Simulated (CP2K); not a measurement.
# RbLi (SMILES [Li][Rb]) at PBE0/TZV2P-MOLOPT-PBE0-GTH (core potential)

Aim: the vertical ionisation energy of RbLi at PBE0/TZV2P-MOLOPT-PBE0-GTH (core potential), from 2 runs. 

The results are computed with CP2K 2026.2.

1 further run of the same task is left out (set aside as unsound or not needed).

## 1. The molecule

RbLi: 2 atoms, total charge 0, spin state singlet. SMILES: `[Li][Rb]`. Geometry: relaxed at PBE0-D4/def2-TZVP.

Bond lengths: Li1–Rb2 3.553 Å.

## 2. A single-point energy at PBE0/TZV2P-MOLOPT-PBE0-GTH (core potential)

Input file molecule.inp:

```
&GLOBAL
  PROJECT molecule
  RUN_TYPE ENERGY
  PRINT_LEVEL MEDIUM
&END GLOBAL

&FORCE_EVAL
  METHOD Quickstep
  &DFT
    BASIS_SET_FILE_NAME BASIS_MOLOPT_UZH
    BASIS_SET_FILE_NAME BASIS_ADMM_UZH
    POTENTIAL_FILE_NAME POTENTIAL_UZH
    CHARGE 0
    MULTIPLICITY 1
    &QS
      METHOD GPW
      EPS_DEFAULT 1.0E-10
    &END QS
    &MGRID
      CUTOFF 400
      REL_CUTOFF 50
      NGRIDS 4
    &END MGRID
    &POISSON
      PERIODIC NONE
      POISSON_SOLVER MULTIPOLE
    &END POISSON
    &SCF
      SCF_GUESS ATOMIC
      EPS_SCF 1.0E-06
      MAX_SCF 100
      ADDED_MOS 3
      &DIAGONALIZATION
        ALGORITHM STANDARD
      &END DIAGONALIZATION
      &MIXING
        METHOD DIRECT_P_MIXING
        ALPHA 0.4
      &END MIXING
    &END SCF
    &XC
      &XC_FUNCTIONAL
        &PBE
          SCALE_X 0.75
          SCALE_C 1.0
        &END PBE
      &END XC_FUNCTIONAL
      &HF
        FRACTION 0.25
        &SCREENING
          EPS_SCHWARZ 1.0E-09
          SCREEN_ON_INITIAL_P F
        &END SCREENING
        &INTERACTION_POTENTIAL
          POTENTIAL_TYPE COULOMB
        &END INTERACTION_POTENTIAL
        &MEMORY
          MAX_MEMORY 1050
        &END MEMORY
      &END HF
    &END XC
    &AUXILIARY_DENSITY_MATRIX_METHOD
      ADMM_TYPE ADMMS
      EXCH_CORRECTION_FUNC PBEX
    &END AUXILIARY_DENSITY_MATRIX_METHOD
    &PRINT
      &MOMENTS
        PERIODIC F
        REFERENCE COM
        MAX_MOMENT 1
      &END MOMENTS
      &MO ON
        ENERGIES T
        OCCUPATION_NUMBERS T
        NDIGITS 6
        &EACH
          QS_SCF 0
        &END EACH
        ADD_LAST NUMERIC
      &END MO
      &HIRSHFELD OFF
      &END HIRSHFELD
    &END PRINT
  &END DFT
  &SUBSYS
    &CELL
      ABC [angstrom] 9.4 9.4 13
      PERIODIC NONE
    &END CELL
    &COORD
      Li     0.000000     0.000000    -0.201360
      Rb     0.000000     0.000000     3.351730
    &END COORD
    &TOPOLOGY
      &CENTER_COORDINATES
      &END CENTER_COORDINATES
    &END TOPOLOGY
    &KIND Li
      BASIS_SET ORB TZV2P-MOLOPT-PBE0-GTH-q3
      BASIS_SET AUX_FIT admm-tzp-q3
      POTENTIAL GTH-PBE0-q3
    &END KIND
    &KIND Rb
      BASIS_SET ORB TZV2P-MOLOPT-PBE0-GTH-q9
      BASIS_SET AUX_FIT admm-tzp-q9
      POTENTIAL GTH-PBE0-q9
    &END KIND
  &END SUBSYS
&END FORCE_EVAL
```

Command:

```sh
$ OMP_NUM_THREADS=1 cp2k.psmp molecule.inp > molecule.out
```

Standard output:

```text
CP2K| version string:                                       CP2K version 2026.2
[...]
 GLOBAL| Method name                                                        CP2K
[...]
 GLOBAL| Run type                                                         ENERGY
[...]
 DFT| Spin restricted Kohn-Sham (RKS) calculation                            RKS
 DFT| Multiplicity                                                             1
[...]
 DFT| Charge                                                                   0
[...]
 FUNCTIONAL| PBE:
 QS| Method:                                                                 GPW
[...]
 QS| Density cutoff [a.u.]:                                                200.0
[...]
 QS| Relative density cutoff [a.u.]:                                        25.0
[...]
                             - Atoms:                                          2
[...]
                             - Spherical basis functions:                     38
[...]
 Number of electrons:                                                         12
[...]
     1 P_Mix/Diag. 0.40E+00    3.5     1.18308858       -28.0723686982 -2.81E+01
[...]
    17 DIIS/Diag.  0.72E-06    3.0     0.00000091       -31.4995968046 -1.63E-09
  *** SCF run converged in    17 steps ***
[...]
  Overlap energy of the core charge distribution:               0.00000000000000
  Self energy of the core charge distribution:                -52.96025484623796
  Core Hamiltonian energy:                                     10.54877918346333
  Hartree energy:                                              16.38210468502945
  Exchange-correlation energy:                                 -4.17681712460726
  Hartree-Fock Exchange energy:                                -1.29340870220997
  Total energy:                                               -31.49959680456240
[...]
                     Mulliken Population Analysis
 #  Atom  Element  Kind  Atomic population                           Net charge
       1     Li       1          3.118322                             -0.118322
       2     Rb       2          8.881678                              0.118322
 # Total charge                             12.000000                 -0.000000
[...]
  Dipole moment [Debye]
    X= -0.9675663E-07 Y=  0.1663784E-05 Z=  0.3360569E+01  Total=      3.3605690
 ENERGY| Total FORCE_EVAL ( QS ) energy [hartree]            -31.499596804562401
[...]
```

Run time: 54 s. Hardware: 1 thread of Arm Neoverse V1, shared host; peak memory 1.1 GiB.

## 3. The doublet cation, same level

Input file calc.inp:

```
&GLOBAL
  PROJECT calc
  RUN_TYPE ENERGY
  PRINT_LEVEL MEDIUM
&END
&FORCE_EVAL
  METHOD QS
  &DFT
    BASIS_SET_FILE_NAME BASIS_MOLOPT_UZH
    BASIS_SET_FILE_NAME BASIS_ADMM_UZH
    POTENTIAL_FILE_NAME POTENTIAL_UZH
    CHARGE 1
    MULTIPLICITY 2
    LSD T
    # Quickstep
    &QS
      METHOD GPW
      EPS_DEFAULT 1.0E-10
    &END
    &MGRID
      CUTOFF 400
      REL_CUTOFF 50
      NGRIDS 4
    &END
    &POISSON
      PERIODIC NONE
      POISSON_SOLVER MULTIPOLE
    &END
    &SCF
      SCF_GUESS ATOMIC
      EPS_SCF 1.0E-06
      MAX_SCF 30
      &OT
        MINIMIZER DIIS
        PRECONDITIONER FULL_SINGLE_INVERSE
      &END
      &OUTER_SCF
        EPS_SCF 1.0E-06
        MAX_SCF 8
      &END
    &END
    &XC
      &XC_FUNCTIONAL
        &PBE
          SCALE_X 0.75
          SCALE_C 1.0
        &END
      &END
      &HF
        FRACTION 0.25
        &SCREENING
          EPS_SCHWARZ 1.0E-09
        &END
        &MEMORY
          MAX_MEMORY 1050
        &END
      &END
    &END
    &AUXILIARY_DENSITY_MATRIX_METHOD
      ADMM_TYPE ADMMS
      EXCH_CORRECTION_FUNC PBEX
    &END
    &PRINT
      &MOMENTS
        PERIODIC F
        REFERENCE COM
        MAX_MOMENT 1
      &END
      &MO_CUBES
        NLUMO 1
        NHOMO -1
        WRITE_CUBE F
      &END
      &HIRSHFELD OFF
      &END
    &END
  &END
  # atoms, cell and kinds
  &SUBSYS
    &CELL
      ABC 9.4 9.4 13
      PERIODIC NONE
    &END
    &COORD
      SCALED T
      Li   0.50000000   0.50000000   0.36334269
      Rb   0.50000000   0.50000000   0.63665731
    &END
    &KIND Li
      BASIS_SET ORB TZV2P-MOLOPT-PBE0-GTH-q3
      BASIS_SET AUX_FIT admm-tzp-q3
      POTENTIAL GTH-PBE0-q3
    &END
    &KIND Rb
      BASIS_SET ORB TZV2P-MOLOPT-PBE0-GTH-q9
      BASIS_SET AUX_FIT admm-tzp-q9
      POTENTIAL GTH-PBE0-q9
    &END
  &END
&END
```

Command:

```sh
$ OMP_NUM_THREADS=1 cp2k.psmp calc.inp > calc.out
```

Standard output:

```text
CP2K| version string:                                       CP2K version 2026.2
[...]
 GLOBAL| Method name                                                        CP2K
[...]
 GLOBAL| Run type                                                         ENERGY
[...]
 DFT| Spin unrestricted (spin-polarized) Kohn-Sham calculation               UKS
 DFT| Multiplicity                                                             2
[...]
 DFT| Charge                                                                   1
[...]
 FUNCTIONAL| PBE:
 QS| Method:                                                                 GPW
[...]
 QS| Density cutoff [a.u.]:                                                200.0
[...]
 QS| Relative density cutoff [a.u.]:                                        25.0
[...]
                             - Atoms:                                          2
[...]
                             - Spherical basis functions:                     38
[...]
 Number of electrons:                                                          6
[...]
     1 OT DIIS     0.80E-01    8.7     0.28712537       -27.1034857391 -2.71E+01
[...]
    28 OT DIIS     0.80E-01    8.2     0.00000081       -31.3380571487 -5.16E-11
  *** SCF run converged in    28 steps ***
[...]
  Overlap energy of the core charge distribution:               0.00000000000000
  Self energy of the core charge distribution:                -52.96025484623796
  Core Hamiltonian energy:                                     10.46628193162033
  Hartree energy:                                              16.51057394223307
  Exchange-correlation energy:                                 -4.08566589965892
  Hartree-Fock Exchange energy:                                -1.26899227663690
  Total energy:                                               -31.33805714868039
[...]
                     Mulliken Population Analysis
 #  Atom  Element  Kind  Atomic population (alpha,beta) Net charge  Spin moment
       1     Li       1         1.665805     1.001846     0.332349     0.663960
       2     Rb       2         4.334195     3.998154     0.667651     0.336040
 # Total charge and spin        6.000000     5.000000     1.000000     1.000000
[...]
  Dipole moment [Debye]
    X= -0.8070300E-06 Y=  0.1734374E-04 Z= -0.4108822E+01  Total=      4.1088223
[...]
 HOMO - LUMO gap [eV] :   16.815515
 ENERGY| Total FORCE_EVAL ( QS ) energy [hartree]            -31.338057148680388
[...]
```

It took 8.5 min on 1 thread of Arm Neoverse V1, shared host; peak memory 1.4 GiB.

## 4. Summary of results

Level: PBE0/TZV2P-MOLOPT-PBE0-GTH (core potential).

| quantity | value |
| --- | --- |
| singlet RbLi: total energy | -31.49960 Eh |
| singlet RbLi: dipole moment | 3.36 D |
| singlet RbLi: HOMO energy | -2.95 eV |
| singlet RbLi: LUMO energy | -1.01 eV |
| singlet RbLi: HOMO–LUMO gap | 1.94 eV |
| doublet cation: total energy | -31.33806 Eh |
| doublet cation: HOMO energy (highest over α and β) | -8.02 eV |
| doublet cation: LUMO energy (lowest over α and β) | -5.45 eV |
| doublet cation: ⟨S²⟩ | 0.750 |
| vertical ionisation energy (to the doublet cation) | 4.396 eV |

In words: Removing an electron at fixed nuclei costs 4.40 eV (101 kcal/mol). The negative HOMO energy of the first species, 2.95 eV, lies 1.45 eV below that difference.
